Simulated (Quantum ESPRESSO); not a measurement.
# FeSi2 (Linzhiite) (P4/mmm) in Quantum ESPRESSO: further runs

One crystal, FeSi2 (Linzhiite), is run at these levels: LDA, PBEsol; tasks: single point, equation of state, band structure.

Everything below comes from runs of Quantum ESPRESSO 7.5. Logs are shortened: lines on timing, memory, paths and dates and some standing lists are left out, and cuts for length are marked.

## Step 1: The crystal as given

It takes space group P4/mmm (No. 123, tetragonal). Conventional cell: a = 2.684 Å, b = 2.684 Å, c = 5.128 Å, α = 90.00°, β = 90.00°, γ = 90.00°. Around Fe (site symmetry 4/mmm) lie 8 Si at 2.35 Å and 4 Fe at 2.68 Å. Around Si (site symmetry 4mm) lie 4 Fe at 2.35 Å and 5 Si at 2.36 to 2.68 Å.

## Step 2: Single point, LDA, collinear spin, ferromagnetic start, 11.57 Å³/atom

The input, pw.in:

```
&CONTROL
  calculation = 'scf'
  prefix = 'pwscf'
  outdir = './tmp'
  pseudo_dir = './pseudo'
  tstress = .true.
  disk_io = 'nowf'
/
&SYSTEM
  ibrav = 0
  nat = 3
  ntyp = 2
  ecutwfc = 56
  ecutrho = 448
  nbnd = 22
  occupations = 'smearing'
  smearing = 'fd'
  degauss = 0.00367493
  nspin = 2
  starting_magnetization(1) = 0.1875
  starting_magnetization(2) = 0
/
&ELECTRONS
  conv_thr = 6d-10
  electron_maxstep = 120
  mixing_beta = 0.3
/
ATOMIC_SPECIES
Fe    55.8450 fe_lda_v1.5.uspp.F.UPF
Si    28.0850 si_lda_v1.uspp.F.UPF
CELL_PARAMETERS angstrom
   2.6292091158    0.0000000000    0.0000000000
   0.0000000000    2.6292091158    0.0000000000
   0.0000000000    0.0000000000    5.0233175655
ATOMIC_POSITIONS crystal
Fe     0.0000000000    0.0000000000    0.0000000000
Si     0.5000000000    0.5000000000    0.7300000000
Si     0.5000000000    0.5000000000    0.2700000000
K_POINTS automatic
10 10 5 0 0 0
```

Potentials or basis: GBRV 1.5 LDA.

Started as:

```console
OMP_NUM_THREADS=1 mpirun -n 2 pw.x -nk 2 -in pw.in > pw.out
```

pw.out:

```text
This program is part of the open-source Quantum ESPRESSO suite
     for quantum simulation of materials; please cite
[... 13 lines left out ...]
     --------------------
     sticks:   dense  smooth     PW     G-vecs:    dense   smooth      PW
     Sum         877     437    137                37531    13305    2369

     Using Slab Decomposition

     bravais-lattice index     =            0
     lattice parameter (alat)  =       4.9685  a.u.
     unit-cell volume          =     234.3352 (a.u.)^3
     number of atoms/cell      =            3
     number of atomic types    =            2
     number of electrons       =        24.00
     number of Kohn-Sham states=           22
     kinetic-energy cutoff     =      56.0000  Ry
     charge density cutoff     =     448.0000  Ry
     scf convergence threshold =      6.0E-10
     mixing beta               =       0.3000
     number of iterations used =            8  plain     mixing
     Exchange-correlation= SLA  PZ   NOGX NOGC
                           (   1   1   0   0   0   0   0)

     celldm(1)=   4.968485  celldm(2)=   0.000000  celldm(3)=   0.000000
     celldm(4)=   0.000000  celldm(5)=   0.000000  celldm(6)=   0.000000

     crystal axes: (cart. coord. in units of alat)
               a(1) = (   1.000000   0.000000   0.000000 )
               a(2) = (   0.000000   1.000000   0.000000 )
               a(3) = (   0.000000   0.000000   1.910581 )

     reciprocal axes: (cart. coord. in units 2 pi/alat)
               b(1) = (  1.000000  0.000000  0.000000 )
               b(2) = (  0.000000  1.000000  0.000000 )
               b(3) = (  0.000000  0.000000  0.523401 )

     PseudoPot. # 1 for Fe read from file:
     fe_lda_v1.5.uspp.F.UPF
     Pseudo is Ultrasoft + core correction, Zval = 16.0
     Generated by new atomic code, or converted to UPF format
     Using radial grid of  861 points,  6 beta functions with:
                l(1) =   0
                l(2) =   0
                l(3) =   1
                l(4) =   1
                l(5) =   2
                l(6) =   2
     Q(r) pseudized with  8 coefficients,  rinner =    1.000   1.000   1.000
                                                       1.000   1.000

     PseudoPot. # 2 for Si read from file:
     si_lda_v1.uspp.F.UPF
     Pseudo is Ultrasoft + core correction, Zval =  4.0
     Generated by new atomic code, or converted to UPF format
     Using radial grid of  899 points,  6 beta functions with:
                l(1) =   0
                l(2) =   0
                l(3) =   1
                l(4) =   1
                l(5) =   2
                l(6) =   2
     Q(r) pseudized with  8 coefficients,  rinner =    0.900   0.900   0.900
                                                       0.900   0.900

     atomic species   valence    mass     pseudopotential
     Fe               16.00    55.84500     Fe( 1.00)
     Si                4.00    28.08500     Si( 1.00)

     Starting magnetic structure
     atomic species   magnetization
     Fe              0.188
     Si              0.000

     16 Sym. Ops., with inversion, found

   Cartesian axes

     site n.     atom                  positions (alat units)
         1        Fe     tau(   1) = (   0.0000000   0.0000000   0.0000000  )
         2        Si     tau(   2) = (   0.5000000   0.5000000   1.3947243  )
         3        Si     tau(   3) = (   0.5000000   0.5000000   0.5158569  )

     number of k points=    63  Fermi-Dirac smearing, width (Ry)=  0.0037
                       cart. coord. in units 2pi/alat
        k(    1) = (   0.0000000   0.0000000   0.0000000), wk =   0.0020000
        k(    2) = (   0.0000000   0.0000000   0.1046802), wk =   0.0040000
        k(    3) = (   0.0000000   0.0000000   0.2093604), wk =   0.0040000
        k(    4) = (   0.0000000   0.1000000   0.0000000), wk =   0.0080000
        k(    5) = (   0.0000000   0.1000000   0.1046802), wk =   0.0160000
        k(    6) = (   0.0000000   0.1000000   0.2093604), wk =   0.0160000
[... 55 lines left out ...]
        k(   62) = (  -0.5000000  -0.5000000   0.1046802), wk =   0.0040000
        k(   63) = (  -0.5000000  -0.5000000   0.2093604), wk =   0.0040000

     Dense  grid:    37531 G-vectors     FFT dimensions: (  36,  36,  64)

     Smooth grid:    13305 G-vectors     FFT dimensions: (  24,  24,  45)

     Check: negative core charge=   -0.000013
     Generating pointlists ...
     new r_m :   0.3611 (alat units)  1.7939 (a.u.) for type    1
     new r_m :   0.3611 (alat units)  1.7939 (a.u.) for type    2

     Initial potential from superposition of free atoms

     starting charge      22.9988, renormalised to      24.0000
     Starting wfcs are   21 randomized atomic wfcs +    1 random wfcs

     Self-consistent Calculation

     iteration #  1     ecut=    56.00 Ry     beta= 0.30
     Davidson diagonalization with overlap
     ethr =  1.00E-02,  avg # of iterations =  5.5

     total energy              =    -269.53953699 Ry
     estimated scf accuracy    <       0.70294331 Ry

     total magnetization       =     1.04 Bohr mag/cell
     absolute magnetization    =     1.48 Bohr mag/cell

     iteration #  2     ecut=    56.00 Ry     beta= 0.30
     Davidson diagonalization with overlap
     ethr =  2.93E-03,  avg # of iterations =  2.1

     total energy              =    -269.56419691 Ry
     estimated scf accuracy    <       0.59819305 Ry

     total magnetization       =     0.82 Bohr mag/cell
     absolute magnetization    =     1.14 Bohr mag/cell

     iteration #  3     ecut=    56.00 Ry     beta= 0.30
     Davidson diagonalization with overlap
     ethr =  2.49E-03,  avg # of iterations =  1.0

     total energy              =    -269.64435514 Ry
     estimated scf accuracy    <       0.20492456 Ry

     total magnetization       =     0.69 Bohr mag/cell
     absolute magnetization    =     1.17 Bohr mag/cell

     iteration #  4     ecut=    56.00 Ry     beta= 0.30
     Davidson diagonalization with overlap
     ethr =  8.54E-04,  avg # of iterations =  1.2

     total energy              =    -269.67461828 Ry
     estimated scf accuracy    <       0.03642236 Ry

     total magnetization       =     0.52 Bohr mag/cell
     absolute magnetization    =     0.94 Bohr mag/cell

     iteration #  5     ecut=    56.00 Ry     beta= 0.30
     Davidson diagonalization with overlap
     ethr =  1.52E-04,  avg # of iterations =  1.8

     total energy              =    -269.68546717 Ry
     estimated scf accuracy    <       0.00965970 Ry

     total magnetization       =     0.18 Bohr mag/cell
     absolute magnetization    =     0.44 Bohr mag/cell

     iteration #  6     ecut=    56.00 Ry     beta= 0.30
     Davidson diagonalization with overlap
     ethr =  4.02E-05,  avg # of iterations =  2.0

     total energy              =    -269.68737021 Ry
     estimated scf accuracy    <       0.00598096 Ry

     total magnetization       =     0.13 Bohr mag/cell
     absolute magnetization    =     0.25 Bohr mag/cell

     iteration #  7     ecut=    56.00 Ry     beta= 0.30
     Davidson diagonalization with overlap
     ethr =  2.49E-05,  avg # of iterations =  1.3

     total energy              =    -269.68805868 Ry
     estimated scf accuracy    <       0.00024323 Ry

     total magnetization       =     0.10 Bohr mag/cell
     absolute magnetization    =     0.17 Bohr mag/cell

     iteration #  8     ecut=    56.00 Ry     beta= 0.30
     Davidson diagonalization with overlap
     ethr =  1.01E-06,  avg # of iterations =  3.3

     total energy              =    -269.68843445 Ry
     estimated scf accuracy    <       0.00014884 Ry

     total magnetization       =     0.03 Bohr mag/cell
     absolute magnetization    =     0.05 Bohr mag/cell

     iteration #  9     ecut=    56.00 Ry     beta= 0.30
     Davidson diagonalization with overlap
     ethr =  6.20E-07,  avg # of iterations =  1.1

     total energy              =    -269.68844762 Ry
     estimated scf accuracy    <       0.00005554 Ry

     total magnetization       =     0.03 Bohr mag/cell
     absolute magnetization    =     0.03 Bohr mag/cell

     iteration # 10     ecut=    56.00 Ry     beta= 0.30
     Davidson diagonalization with overlap
     ethr =  2.31E-07,  avg # of iterations =  1.1

     total energy              =    -269.68846092 Ry
     estimated scf accuracy    <       0.00000775 Ry

     total magnetization       =     0.01 Bohr mag/cell
     absolute magnetization    =     0.02 Bohr mag/cell

     iteration # 11     ecut=    56.00 Ry     beta= 0.30
     Davidson diagonalization with overlap
     ethr =  3.23E-08,  avg # of iterations =  2.3

     total energy              =    -269.68846481 Ry
     estimated scf accuracy    <       0.00000055 Ry

     total magnetization       =     0.01 Bohr mag/cell
     absolute magnetization    =     0.01 Bohr mag/cell

     iteration # 12     ecut=    56.00 Ry     beta= 0.30
     Davidson diagonalization with overlap
     ethr =  2.30E-09,  avg # of iterations =  3.7

     total energy              =    -269.68846422 Ry
     estimated scf accuracy    <       0.00000018 Ry

     total magnetization       =     0.00 Bohr mag/cell
     absolute magnetization    =     0.00 Bohr mag/cell

     iteration # 13     ecut=    56.00 Ry     beta= 0.30
     Davidson diagonalization with overlap
     ethr =  7.54E-10,  avg # of iterations =  2.6

     total energy              =    -269.68846554 Ry
     estimated scf accuracy    <       0.00000005 Ry

     total magnetization       =    -0.00 Bohr mag/cell
     absolute magnetization    =     0.00 Bohr mag/cell

     iteration # 14     ecut=    56.00 Ry     beta= 0.30
     Davidson diagonalization with overlap
     ethr =  1.93E-10,  avg # of iterations =  2.1

     total energy              =    -269.68846566 Ry
     estimated scf accuracy    <          4.1E-09 Ry

     total magnetization       =    -0.00 Bohr mag/cell
     absolute magnetization    =     0.00 Bohr mag/cell

     iteration # 15     ecut=    56.00 Ry     beta= 0.30
     Davidson diagonalization with overlap
     ethr =  1.72E-11,  avg # of iterations =  2.9

     Magnetic moment per site  (integrated on atomic sphere of radius R)
     atom   1 (R=0.361)  charge= 14.4008  magn= -0.0001
     atom   2 (R=0.361)  charge=  1.8148  magn=  0.0000
     atom   3 (R=0.361)  charge=  1.8148  magn=  0.0000

     End of self-consistent calculation

     Number of k-points >= 100: set verbosity='high' to print the bands.

     the Fermi energy is    15.0148 ev

!    total energy              =    -269.68846568 Ry
     estimated scf accuracy    <          2.7E-10 Ry
     smearing contrib. (-TS)   =      -0.00069578 Ry
     internal energy E=F+TS    =    -269.68776991 Ry

     The total energy is F=E-TS. E is the sum of the following terms:
     one-electron contribution =    -207.11256805 Ry
     hartree contribution      =     117.08865906 Ry
     xc contribution           =     -37.99882685 Ry
     ewald contribution        =    -141.66503406 Ry

     total magnetization       =    -0.00 Bohr mag/cell
     absolute magnetization    =     0.00 Bohr mag/cell

     convergence has been achieved in  15 iterations

     Computing stress (Cartesian axis) and pressure

          total   stress  (Ry/bohr**3)                   (kbar)     P=       75.56
   0.00053106   0.00000000   0.00000000           78.12        0.00        0.00
   0.00000000   0.00053106   0.00000000            0.00       78.12        0.00
   0.00000000   0.00000000   0.00047872            0.00        0.00       70.42

=------------------------------------------------------------------------------=
   JOB DONE.
=------------------------------------------------------------------------------=
```

It took 49 s on 2 MPI ranks of AMD EPYC 7R43 (Zen 3), shared host; peak memory 0.32 GiB.

Results:

```
Free energy                                           : -3669.2985 eV
Pressure                                              : 7.6 GPa
Band gap on the k mesh                                : none (metal or under the smearing width)
Net moment                                            : 0.00 μB per cell
Absolute moment                                       : 0.00 μB per cell
Valence electrons inside the program's atomic spheres : Fe 14.40; Si 1.81
```

Caveat: the starting moments collapsed, and a magnetic state may lie lower.

## Step 3: Single point, LDA, collinear spin, ferromagnetic start, 11.82 Å³/atom

pw.in: that of step 2 with these lines changed.

```diff
@@ -31,5 +31,5 @@
 CELL_PARAMETERS angstrom
-   2.6292091158    0.0000000000    0.0000000000
-   0.0000000000    2.6292091158    0.0000000000
-   0.0000000000    0.0000000000    5.0233175655
+   2.6477252830    0.0000000000    0.0000000000
+   0.0000000000    2.6477252830    0.0000000000
+   0.0000000000    0.0000000000    5.0586942069
 ATOMIC_POSITIONS crystal
```

Potentials or basis: GBRV 1.5 LDA.

Started as:

```console
OMP_NUM_THREADS=1 mpirun -n 2 pw.x -nk 2 -in pw.in > pw.out
```

It took 53 s on 2 MPI ranks of AMD EPYC 7R43 (Zen 3), shared host; peak memory 0.34 GiB.

It converged, with:

```
Free energy                                           : -3669.3218 eV
Pressure                                              : 2.6 GPa
Band gap on the k mesh                                : none (metal or under the smearing width)
Net moment                                            : 0.00 μB per cell
Absolute moment                                       : 0.00 μB per cell
Valence electrons inside the program's atomic spheres : Fe 14.42; Si 1.83
```

Caveat: the starting moments collapsed, and a magnetic state may lie lower.

## Step 4: Single point, LDA, collinear spin, ferromagnetic start, 12.07 Å³/atom

pw.in: that of step 3 with these lines changed.

```diff
@@ -31,5 +31,5 @@
 CELL_PARAMETERS angstrom
-   2.6477252830    0.0000000000    0.0000000000
-   0.0000000000    2.6477252830    0.0000000000
-   0.0000000000    0.0000000000    5.0586942069
+   2.6659860344    0.0000000000    0.0000000000
+   0.0000000000    2.6659860344    0.0000000000
+   0.0000000000    0.0000000000    5.0935828556
 ATOMIC_POSITIONS crystal
```

Started as:

```console
OMP_NUM_THREADS=1 mpirun -n 2 pw.x -nk 2 -in pw.in > pw.out
```

Run time: 50 s. Hardware: 2 MPI ranks of AMD EPYC 7R43 (Zen 3), shared host; peak memory 0.34 GiB.

The run converged. Its results:

```
Free energy                                           : -3669.3235 eV
Pressure                                              : -1.8 GPa
Band gap on the k mesh                                : none (metal or under the smearing width)
Net moment                                            : 0.00 μB per cell
Absolute moment                                       : 0.00 μB per cell
Valence electrons inside the program's atomic spheres : Fe 14.44; Si 1.84
```

Caveat: the starting moments collapsed, and a magnetic state may lie lower.

## Step 5: Single point, LDA, collinear spin, ferromagnetic start, 12.31 Å³/atom

pw.in: that of step 4 with these lines changed.

```diff
@@ -31,5 +31,5 @@
 CELL_PARAMETERS angstrom
-   2.6659860344    0.0000000000    0.0000000000
-   0.0000000000    2.6659860344    0.0000000000
-   0.0000000000    0.0000000000    5.0935828556
+   2.6840000000    0.0000000000    0.0000000000
+   0.0000000000    2.6840000000    0.0000000000
+   0.0000000000    0.0000000000    5.1280000000
 ATOMIC_POSITIONS crystal
```

Started as:

```console
OMP_NUM_THREADS=1 mpirun -n 2 pw.x -nk 2 -in pw.in > pw.out
```

Wall time 63 s (2 MPI ranks of AMD EPYC 7R43 (Zen 3), shared host); peak memory 0.34 GiB.

The run converged. Its results:

```yaml
Free_energy: -3669.3058 eV
Pressure: -5.8 GPa
Band_gap_on_the_k_mesh: none (metal or under the smearing width)
Net_moment: 0.00 μB per cell
Absolute_moment: 0.00 μB per cell
Valence_electrons_inside_the_program's_atomic_spheres: Fe 14.45; Si 1.86
```

Caveat: the starting moments collapsed, and a magnetic state may lie lower.

## Step 6: Single point, LDA, collinear spin, ferromagnetic start, 12.56 Å³/atom

pw.in: that of step 5 with these lines changed.

```diff
@@ -31,5 +31,5 @@
 CELL_PARAMETERS angstrom
-   2.6840000000    0.0000000000    0.0000000000
-   0.0000000000    2.6840000000    0.0000000000
-   0.0000000000    0.0000000000    5.1280000000
+   2.7017753525    0.0000000000    0.0000000000
+   0.0000000000    2.7017753525    0.0000000000
+   0.0000000000    0.0000000000    5.1619612546
 ATOMIC_POSITIONS crystal
```

Potentials or basis: GBRV 1.5 LDA.

Started as:

```console
OMP_NUM_THREADS=1 mpirun -n 2 pw.x -nk 2 -in pw.in > pw.out
```

It took 54 s on 2 MPI ranks of AMD EPYC 7R43 (Zen 3), shared host; peak memory 0.34 GiB.

The run converged. Its results:

* Free energy: -3669.2708 eV
* Pressure: -9.3 GPa
* Band gap on the k mesh: none (metal or under the smearing width)
* Net moment: 0.00 μB per cell
* Absolute moment: 0.00 μB per cell
* Valence electrons inside the program's atomic spheres: Fe 14.47; Si 1.87

Caveat: the starting moments collapsed, and a magnetic state may lie lower.

## Step 7: Single point, LDA, collinear spin, ferromagnetic start, 12.81 Å³/atom

pw.in: that of step 6 with these lines changed.

```diff
@@ -31,5 +31,5 @@
 CELL_PARAMETERS angstrom
-   2.7017753525    0.0000000000    0.0000000000
-   0.0000000000    2.7017753525    0.0000000000
-   0.0000000000    0.0000000000    5.1619612546
+   2.7193198399    0.0000000000    0.0000000000
+   0.0000000000    2.7193198399    0.0000000000
+   0.0000000000    0.0000000000    5.1954814228
 ATOMIC_POSITIONS crystal
```

Started as:

```console
OMP_NUM_THREADS=1 mpirun -n 2 pw.x -nk 2 -in pw.in > pw.out
```

Run time: 51 s. Hardware: 2 MPI ranks of AMD EPYC 7R43 (Zen 3), shared host; peak memory 0.36 GiB.

The run converged. Its results:

* Free energy: -3669.2206 eV
* Pressure: -12.4 GPa
* Band gap on the k mesh: none (metal or under the smearing width)
* Net moment: 0.00 μB per cell
* Absolute moment: 0.00 μB per cell
* Valence electrons inside the program's atomic spheres: Fe 14.49; Si 1.89

Caveat: the starting moments collapsed, and a magnetic state may lie lower.

## Step 8: Single point, LDA, collinear spin, ferromagnetic start, 13.05 Å³/atom

pw.in: that of step 7 with these lines changed.

```diff
@@ -31,5 +31,5 @@
 CELL_PARAMETERS angstrom
-   2.7193198399    0.0000000000    0.0000000000
-   0.0000000000    2.7193198399    0.0000000000
-   0.0000000000    0.0000000000    5.1954814228
+   2.7366408154    0.0000000000    0.0000000000
+   0.0000000000    2.7366408154    0.0000000000
+   0.0000000000    0.0000000000    5.2285745534
 ATOMIC_POSITIONS crystal
```

Started as:

```console
OMP_NUM_THREADS=1 mpirun -n 2 pw.x -nk 2 -in pw.in > pw.out
```

Run time: 63 s. Hardware: 2 MPI ranks of AMD EPYC 7R43 (Zen 3), shared host; peak memory 0.36 GiB.

The run converged. Its results:

- Free energy: -3669.1568 eV
- Pressure: -15.2 GPa
- Band gap on the k mesh: none (metal or under the smearing width)
- Net moment: 0.00 μB per cell
- Absolute moment: 0.00 μB per cell
- Valence electrons inside the program's atomic spheres: Fe 14.50; Si 1.90

Caveat: the starting moments collapsed, and a magnetic state may lie lower.

## Step 9: Equation of state, LDA, collinear spin, ferromagnetic start

Potentials or basis: GBRV 1.5 LDA.

This step only gathers the single runs of the series.

What came out:

- Equilibrium volume: 11.96 Å³/atom
- Bulk modulus at fixed shape and positions: 214 GPa
- Pressure derivative of the bulk modulus: 4.8

Energy against volume, from the lowest point:
```
volume (Å³/atom)  energy (meV/atom)
          11.575               8.33
          11.821               0.55
          12.068               0.00
          12.314               5.90
          12.560              17.57
          12.806              34.31
          13.053              55.55
```

Caveat: the cell was scaled at fixed shape and fractional positions, which overstates the stiffness of a crystal with free parameters, most of all of layers and chains.

[end of part 1 of 2]
